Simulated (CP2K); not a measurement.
# CH6AsBO (SMILES CB(O)[AsH2]) at GFN1-xTB, part 2 of 2

CP2K 2026.2. The steps go on from the part before.

### 3 The distorted shape at the same level

The input, mol.inp:

```
&GLOBAL
   PROJECT mol
   RUN_TYPE ENERGY_FORCE
   PRINT_LEVEL MEDIUM
&END

&FORCE_EVAL
   METHOD QUICKSTEP
   &DFT
      &QS
         METHOD XTB
         EPS_DEFAULT 1.0E-10
         &XTB
            GFN_TYPE 1
            CHECK_ATOMIC_CHARGES F
         &END
      &END
      &POISSON
         PERIODIC NONE
         POISSON_SOLVER ANALYTIC
      &END
      &SCF
         SCF_GUESS ATOMIC
         EPS_SCF 1.0E-07
         MAX_SCF 100
         &DIAGONALIZATION
            ALGORITHM STANDARD
         &END
         &MIXING
            METHOD BROYDEN_MIXING
            ALPHA 0.3
            NBUFFER 8
         &END
      &END
      &PRINT
         &MOMENTS
            PERIODIC F
            REFERENCE COM
            MAX_MOMENT 1
         &END
         &MO ON
            ENERGIES T
            OCCUPATION_NUMBERS T
            NDIGITS 6
            &EACH
               QS_SCF 0
            &END
            ADD_LAST NUMERIC
         &END
         &HIRSHFELD OFF
         &END
      &END
   &END
   &SUBSYS
      &CELL
         ABC 16 16.1 15.4
         PERIODIC NONE
      &END
      &COORD
         UNIT bohr
         C     -1.9665907    -0.0229942    -1.5212390
         B      0.3224459    -0.6484709     0.3587966
         O      1.7526889    -2.6860057     0.0372276
         As     1.2036119     1.4515515     3.4760322
         H     -3.6513194     0.1731783    -0.4750677
         H     -1.5946983     1.8110323    -2.4639648
         H     -2.2220326    -1.4835484    -3.0115261
         H      1.3984219    -3.8887918    -1.3811763
         H      0.8460209     3.8466377     2.2017993
         H      3.8920780     1.5580414     2.8080026
      &END
      &TOPOLOGY
         &CENTER_COORDINATES
         &END
      &END
   &END
   &PRINT
      &FORCES ON
      &END
   &END
&END
```

The run is started by

```sh
$ OMP_NUM_THREADS=1 cp2k.psmp mol.inp > mol.out
```

The log of the run:

```text
CP2K| version string:                                       CP2K version 2026.2
 CP2K| Input file name                                                   mol.inp

 GLOBAL| Basis set file name                                           BASIS_SET
 GLOBAL| Potential file name                                           POTENTIAL
 GLOBAL| Coordinate file name                                      __STD_INPUT__
 GLOBAL| Method name                                                        CP2K
 GLOBAL| Project name                                                        mol
 GLOBAL| Run type                                                   ENERGY_FORCE
 GLOBAL| FFT library                                                       FFTW3
 GLOBAL| Diagonalization library                                       ScaLAPACK
 GLOBAL| Global print level                                               MEDIUM
 GLOBAL| Total number of message passing processes                             1
 GLOBAL| Number of threads for this process                                    1
 GLOBAL| CPU model name                                                  UNKNOWN

 CELL| Volume [angstrom^3]:                                          3967.040000
 CELL| Vector a [angstrom]:      16.000     0.000     0.000   |a| =    16.000000
 CELL| Vector b [angstrom]:       0.000    16.100     0.000   |b| =    16.100000
 CELL| Vector c [angstrom]:       0.000     0.000    15.400   |c| =    15.400000
 CELL| Angle (b,c), alpha [degree]:                                    90.000000
 CELL| Angle (a,c), beta  [degree]:                                    90.000000
 CELL| Angle (a,b), gamma [degree]:                                    90.000000
 CELL| Numerically orthorhombic:                                             YES
 CELL| Periodicity                                                          NONE

 GENERATE|  Preliminary Number of Bonds generated:                             0
 GENERATE|  Achieved consistency in connectivity generation.

 xTB| Parameter file                                             xTB1_parameters
 xTB| Basis expansion STO-NG                                                   6
 xTB| Basis expansion STO-NG for Hydrogen                                      4
 xTB| Repulsive pair potential accuracy                               0.1000E-09
 xTB| Repulsive enhancement factor                                      0.000000
 xTB| Halogen interaction potential                                            T
 xTB| Halogen interaction potential cutoff radius                         20.000
 xTB| Nonbonded interactions                                                   F
 xTB| vdW potential type:                                              DFTD3(BJ)
 xTB| D3 Dispersion: Parameter                                         dftd3.dat
 xTB| Huckel constants ks kp kd                        1.850     2.250     2.000
 xTB| Huckel constants ksp k2sh                                  2.080     2.850
 xTB| Mataga-Nishimoto exponent                                            2.000
 xTB| Repulsion potential exponent                                         1.500
 xTB| Coordination number scaling kcn(s) kcn(p) kc     0.006    -0.003    -0.005
 xTB| Electronegativity scaling                                           -0.007
 xTB| Halogen potential scaling kxr kx2                          1.300     0.440
 xTB| SCC mixer:                                                       AUTO
 xTB| tblite accuracy:                                                 1.000E+00
 xTB| tblite SCC mixer damping:                                            0.400
 xTB| tblite SCC mixer iterations:                                           250
 xTB| tblite SCC mixer memory:                                               250
 xTB| tblite SCC mixer solver:                                         GVD
 xTB| tblite SCC mixer omega0:                                         1.000E-02
 xTB| tblite SCC mixer min weight:                                     1.000E+00
 xTB| tblite SCC mixer max weight:                                     1.000E+05
 xTB| tblite SCC mixer weight factor:                                  1.000E-02

 vdW POTENTIAL|                                                   Pair Potential
 vdW POTENTIAL|          DFT-D3 (Version 3.1)
 vdW POTENTIAL|          Potential Form: S. Grimme et al, JCP 132: 154104 (2010)
 vdW POTENTIAL|          BJ Damping: S. Grimme et al, JCC 32: 1456 (2011)
 vdW POTENTIAL|          Cutoff Radius [Bohr]:                             15.00
 vdW POTENTIAL|          s6 Scaling Factor:                               1.0000
 vdW POTENTIAL|          a1 Damping Factor:                               0.6300
 vdW POTENTIAL|          s8 Scaling Factor:                               2.4000
 vdW POTENTIAL|          a2 Damping Factor:                               5.0000
 vdW POTENTIAL|          Cutoff for CN calculation:                   0.1000E-05

 ATOMIC KIND INFORMATION

  1. Atomic kind: C                                     Number of atoms:       1

     Orbital Basis Set                                             Carbon_STO-6G

       Number of orbital shell sets:                                           2
       Number of orbital shells:                                               2
       Number of primitive Cartesian functions:                               12
       Number of Cartesian basis functions:                                    4
       Number of spherical basis functions:                                    4
       Norm type:                                                              2

[... 130 lines left out ...]
  Step     Update method      Time    Convergence         Total energy    Change
[... 68 lines left out ...]
  *** SCF run converged in    66 steps ***

  Core Hamiltonian energy:                                    -14.03374436160760
  Repulsive potential energy:                                   0.12268292003307
  Electronic energy:                                            0.03677760073375
  DFTB3 3rd order energy:                                       0.00122983933263
  Dispersion energy:                                           -0.00300615724907
  Correction for halogen bonding:                               0.00000000000000

  Total energy:                                               -13.87606015875721

 MULLIKEN POPULATION ANALYSIS

  # Atom   Element   Kind        Atomic population                    Net charge
       1     C          1                 4.219052                     -0.219052
       2     B          2                 2.669001                      0.330999
       3     O          3                 6.531445                     -0.531445
[... 6 lines of this table left out ...]
      10     H          5                 1.022262                     -0.022262
 # Total charge                          24.000000                     -0.000000

 TB_DIPOLE| Dipole type                                             non-periodic
 TB_DIPOLE| Ref. Point [Bohr]      15.80502602      15.73862056      16.35797581
 TB_DIPOLE| Moment [a.u.]          -0.22574977      -0.19640749      -0.22295869
 TB_DIPOLE| Moment [Debye]         -0.57379863      -0.49921799      -0.56670442
 TB_DIPOLE| Derivative [a.u.]       0.00000000       0.00000000       0.00000000

 MO| EIGENVALUES AND OCCUPATION NUMBERS
 MO|
 MO|  Index      Eigenvalue [a.u.]        Eigenvalue [eV]             Occupation
 MO|      1              -0.780899             -21.249337               2.000000
 MO|      2              -0.695945             -18.937620               2.000000
 MO|      3              -0.638873             -17.384616               2.000000
[... 8 lines of this table left out ...]
 MO|     12              -0.380763             -10.361079               2.000000
 MO| Sum:                                                              24.000000
 MO| E(Fermi):           -0.380763 a.u.        -10.361079 eV

 ENERGY| Total FORCE_EVAL ( QS ) energy [hartree]            -13.876060014188329

 FORCES| Atomic forces [hartree/bohr]
 FORCES|   Atom     x               y               z               |f|
 FORCES|      1  2.65831911E-02 -2.96912518E-03 -1.94793596E-02   3.30896842E-02
 FORCES|      2 -1.59998361E-02  2.58796286E-02  1.30525956E-03   3.04541235E-02
 FORCES|      3  8.16580481E-03 -4.01137694E-02 -2.40440310E-02   4.74753651E-02
[... 7 lines of this table left out ...]
 FORCES| Sum     2.32452946E-16 -8.89045781E-17  1.89735380E-18
 FORCES| Total atomic force                                       2.48881490E-16

 MEMORY| Estimated peak process memory [MiB]                                 152

 -------------------------------------------------------------------------------
 ----                             MULTIGRID INFO                            ----
 -------------------------------------------------------------------------------
 total grid count     :          4970              cutoff [a.u.]            1.00

 -------------------------------------------------------------------------------
 -                                                                             -
 -                                T I M I N G                                  -
 -                                                                             -
 -------------------------------------------------------------------------------
 SUBROUTINE                       CALLS  ASD         SELF TIME        TOTAL TIME
                                MAXIMUM       AVERAGE  MAXIMUM  AVERAGE  MAXIMUM
 CP2K                                 1  1.0    0.006    0.006    0.221    0.221
 qs_init_subsys                       1  2.0    0.003    0.003    0.109    0.109
 qs_forces                            1  2.0    0.000    0.000    0.105    0.105
 qs_energies                          1  3.0    0.000    0.000    0.102    0.102
 scf_env_do_scf                       1  4.0    0.000    0.000    0.096    0.096
 scf_env_do_scf_inner_loop           66  5.0    0.003    0.003    0.096    0.096
 qs_dispersion_pairpot_init           1  3.0    0.094    0.094    0.094    0.094
 qs_scf_new_mos                      66  6.0    0.001    0.001    0.070    0.070
 cp_dbcsr_plus_fm_fm_t               68  8.0    0.001    0.001    0.039    0.039
 calculate_dm_sparse                 67  7.0    0.000    0.000    0.038    0.038
 dbcsr_multiply_generic              68  9.0    0.002    0.002    0.031    0.031
 eigensolver                         67  7.0    0.004    0.004    0.021    0.021
 qs_ks_update_qs_env                 66  6.0    0.000    0.000    0.016    0.016
 rebuild_ks_matrix                   67  7.0    0.000    0.000    0.015    0.015
 cp_fm_syevd                         67  8.0    0.014    0.014    0.014    0.014
 -------------------------------------------------------------------------------

 -------------------------------------------------------------------------------
```

Run time: 0.58 s. Hardware: 1 thread of Arm Neoverse N1, shared host; peak memory 0.15 GiB.

### 4 What came out

This closing draws on all 2 parts.

At GFN1-xTB:

```
                                                  quantity         value
                                 first shape: total energy  -13.87986 Eh
    first shape: dipole moment (from atomic charges alone)        1.07 D
                                  first shape: HOMO energy     -10.39 eV
                            first shape: dispersion energy  -7.90 kJ/mol
                     first shape: largest force on an atom    1.303 eV/Å
                             distorted shape: total energy  -13.87606 Eh
distorted shape: dipole moment (from atomic charges alone)        0.95 D
                              distorted shape: HOMO energy     -10.36 eV
                        distorted shape: dispersion energy  -7.89 kJ/mol
                 distorted shape: largest force on an atom    2.441 eV/Å
                    energy change with the atoms displaced      0.103 eV
```

In words: With the atoms displaced the energy rises by 0.10 eV (2.4 kcal/mol). The first shape isn't relaxed at this level, so the change isn't measured from a minimum. The largest force (first shape) is 1.30 eV/Å: the shape isn't a stationary point for this species at this level. The dipole (first shape) comes from point charges on the atoms alone, without atomic dipoles, so it is partial. The dipole (distorted shape) comes from point charges on the atoms alone, without atomic dipoles, so it is partial.
